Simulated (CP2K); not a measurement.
# AlBH2OF2 (SMILES O[B](F)[AlH][F]) at PM6

What is the vertical singlet–triplet gap of AlBH2OF2 at PM6? 

The results are computed with CP2K 2026.2.

7 further runs of the same task are left out: 1 that didn't finish, 6 set aside as unsound or not needed. Runs told in other sessions of the task aren't counted.

### Step 1. The system as given

The species is AlBH2OF2 (7 atoms), meant as a singlet with charge 0. As SMILES, `O[B](F)[AlH][F]`. The shape is that of a PBE0-D4/def2-TZVP optimisation. This is one conformer, not always the lowest.

Bond lengths: O1–B2 1.351 Å, B2–F3 1.331 Å, B2–Al4 2.153 Å, Al4–F5 1.661 Å, O1–H6 0.961 Å, Al4–H7 1.580 Å. Angles: O1–B2–F3 115.5°, O1–B2–Al4 122.4°, F3–B2–Al4 122.1°, B2–Al4–F5 111.0°, B2–O1–H6 113.4°, B2–Al4–H7 132.2°, F5–Al4–H7 116.8°.

### Step 2. A single-point energy at PM6

Contents of calc.inp:

```
&FORCE_EVAL
 METHOD Quickstep
 &DFT
  # Quickstep
  &QS
   METHOD PM6
   EPS_DEFAULT 1.0E-10
   &SE
    &COULOMB
     CUTOFF [angstrom] 50
     RC_RANGE [angstrom] 0
    &END COULOMB
    &EXCHANGE
     CUTOFF [angstrom] 50
     RC_RANGE [angstrom] 0
    &END EXCHANGE
   &END SE
  &END QS
  &POISSON
   PERIODIC NONE
   POISSON_SOLVER ANALYTIC
  &END POISSON
  # SCF settings
  &SCF
   SCF_GUESS ATOMIC
   EPS_SCF 1.0E-07
   MAX_SCF 100
   ADDED_MOS 2
   &DIAGONALIZATION
    ALGORITHM STANDARD
   &END DIAGONALIZATION
   &MIXING
    METHOD DIRECT_P_MIXING
    ALPHA 0.4
   &END MIXING
  &END SCF
  # extra output
  &PRINT
   &MOMENTS
    PERIODIC F
    REFERENCE COM
    MAX_MOMENT 1
   &END MOMENTS
   &MO ON
    ENERGIES T
    OCCUPATION_NUMBERS T
    NDIGITS 6
    &EACH
     QS_SCF 0
    &END EACH
    ADD_LAST NUMERIC
   &END MO
   &HIRSHFELD OFF
   &END HIRSHFELD
  &END PRINT
 &END DFT
 &SUBSYS
  # vacuum box
  &CELL
   ABC 14.3 15.5 16.5
   PERIODIC NONE
  &END CELL
  &COORD
   SCALED T
   O    0.53169580   0.49286129   0.63352424
   B    0.53515734   0.46001613   0.55777273
   F    0.58124126   0.38587419   0.55022121
   Al   0.47059091   0.52306129   0.45588182
   F    0.41875874   0.61412581   0.48402121
   H    0.49797552   0.54633226   0.63691818
   H    0.46443007   0.49855806   0.36308182
  &END COORD
 &END SUBSYS
&END FORCE_EVAL
&GLOBAL
 PROJECT_NAME calc
 RUN_TYPE ENERGY
 PRINT_LEVEL MEDIUM
&END GLOBAL
```

Command:

```bash
$ OMP_NUM_THREADS=1 cp2k.psmp -i calc.inp > calc.out 2>&1
```

Output:

```text
CP2K| version string:                                       CP2K version 2026.2
[...]
 GLOBAL| Method name                                                        CP2K
[...]
 GLOBAL| Run type                                                         ENERGY
[...]
                             - Atoms:                                          7
[...]
                             - Spherical basis functions:                     27
[...]
 Number of electrons:                                                         28
[...]
     1 P_Mix/Diag. 0.40E+00    0.0     0.70608608       -45.5210774467 -4.55E+01
[...]
    20 DIIS/Diag.  0.95E-07    0.0     0.00000007       -50.3968467097 -2.13E-13
  *** SCF run converged in    20 steps ***
  Core-core repulsion energy [eV]:                           1553.78952562271411
  Core Hamiltonian energy [eV]:                             -2315.20020239222322
  Two-electron integral energy [eV]:                        -1219.91452841391902
  Electronic energy [eV]:                                   -2925.15746659918250
  Total energy [eV]:                                        -1371.36794097646862
  Atomic reference energy [eV]:                              1361.60626282021349
  Heat of formation [kcal/mol]:                              -225.10966387732435
[...]
 SE_DIPOLE| Moment [Debye]          0.55800392      -0.52626075       1.16654919
 SE_DIPOLE| Derivative [a.u.]       0.00000000       0.00000000       0.00000000
 ENERGY| Total FORCE_EVAL ( QS ) energy [hartree]            -50.396846709655748
[...]
```

Wall time 0.28 s (1 thread of Arm Neoverse V1, shared host).

### Step 3. The triplet at the same level

Contents of molecule.inp:

```
&FORCE_EVAL
    METHOD Quickstep
    &DFT
        MULTIPLICITY 3
        LSD T
        &QS
            METHOD PM6
            EPS_DEFAULT 1.0E-10
            &SE
                &COULOMB
                    CUTOFF [angstrom] 50
                    RC_RANGE [angstrom] 0
                &END COULOMB
                &EXCHANGE
                    CUTOFF [angstrom] 50
                    RC_RANGE [angstrom] 0
                &END EXCHANGE
            &END SE
        &END QS
        ! cluster boundary conditions
        &POISSON
            PERIODIC NONE
            POISSON_SOLVER ANALYTIC
        &END POISSON
        ! SCF settings
        &SCF
            SCF_GUESS ATOMIC
            EPS_SCF 1.0E-07
            MAX_SCF 40
            &OT
                MINIMIZER CG
                PRECONDITIONER FULL_SINGLE_INVERSE
            &END OT
            &OUTER_SCF
                EPS_SCF 1.0E-07
                MAX_SCF 10
            &END OUTER_SCF
        &END SCF
        ! extra output
        &PRINT
            &MOMENTS
                PERIODIC F
                REFERENCE COM
                MAX_MOMENT 1
            &END MOMENTS
            &MO_CUBES
                NLUMO 3
                NHOMO -1
                WRITE_CUBE F
            &END MO_CUBES
            &HIRSHFELD OFF
            &END HIRSHFELD
        &END PRINT
    &END DFT
    &SUBSYS
        ! vacuum box
        &CELL
            ABC 14.3 15.5 16.5
            PERIODIC NONE
        &END CELL
        &COORD
            SCALED T
            O    0.53169580   0.49286129   0.63352424
            B    0.53515734   0.46001613   0.55777273
            F    0.58124126   0.38587419   0.55022121
            Al   0.47059091   0.52306129   0.45588182
            F    0.41875874   0.61412581   0.48402121
            H    0.49797552   0.54633226   0.63691818
            H    0.46443007   0.49855806   0.36308182
        &END COORD
    &END SUBSYS
&END FORCE_EVAL
&GLOBAL
    PROJECT molecule
    RUN_TYPE ENERGY
    PRINT_LEVEL MEDIUM
&END GLOBAL
```

Command:

```bash
$ OMP_NUM_THREADS=1 cp2k.psmp molecule.inp > molecule.out
```

Output:

```text
CP2K| version string:                                       CP2K version 2026.2
[...]
 GLOBAL| Method name                                                        CP2K
[...]
 GLOBAL| Run type                                                         ENERGY
[...]
                             - Atoms:                                          7
[...]
                             - Spherical basis functions:                     27
[...]
 Number of electrons:                                                         15
[...]
     1 OT CG       0.80E-01    0.0     0.16531097       -46.5018018853 -4.65E+01
[...]
    21 OT CG       0.37E+00    0.0     0.00000008       -50.2441774824 -2.79E-12
  *** SCF run converged in    21 steps ***
  Core-core repulsion energy [eV]:                           1553.78952562271411
  Core Hamiltonian energy [eV]:                             -2301.78796462336959
  Two-electron integral energy [eV]:                        -1238.43032206102544
  Electronic energy [eV]:                                   -2921.00312565388231
  Total energy [eV]:                                        -1367.21360003116820
  Atomic reference energy [eV]:                              1361.60626282021349
  Heat of formation [kcal/mol]:                              -129.30827820788124
[...]
 SE_DIPOLE| Moment [Debye]         -0.12984259       0.24084174       0.03811445
 SE_DIPOLE| Derivative [a.u.]       0.00000000       0.00000000       0.00000000
 *** WARNING in qs_scf_post_se.F:140 :: Printing of MO cube files not ***
 *** implemented for Semi-Empirical method.                           ***
 ENERGY| Total FORCE_EVAL ( QS ) energy [hartree]            -50.244177482423503
[...]
```

Wall time 2.1 s (1 thread of Arm Neoverse V1, shared host).

### Step 4. Summary of results

At PM6:

| quantity | value |
| --- | --- |
| singlet: total energy | -50.39685 Eh |
| singlet: dipole moment | 1.40 D |
| singlet: HOMO energy | -10.30 eV |
| singlet: LUMO energy | -0.14 eV |
| singlet: HOMO–LUMO gap | 10.15 eV |
| singlet: heat of formation | -225.1 kcal/mol |
| triplet: total energy | -50.24418 Eh |
| triplet: dipole moment | 0.28 D |
| triplet: heat of formation | -129.3 kcal/mol |
| vertical energy of the triplet above the singlet | 4.154 eV |

In words: At this shape the triplet lies 4.15 eV (96 kcal/mol) above the singlet.
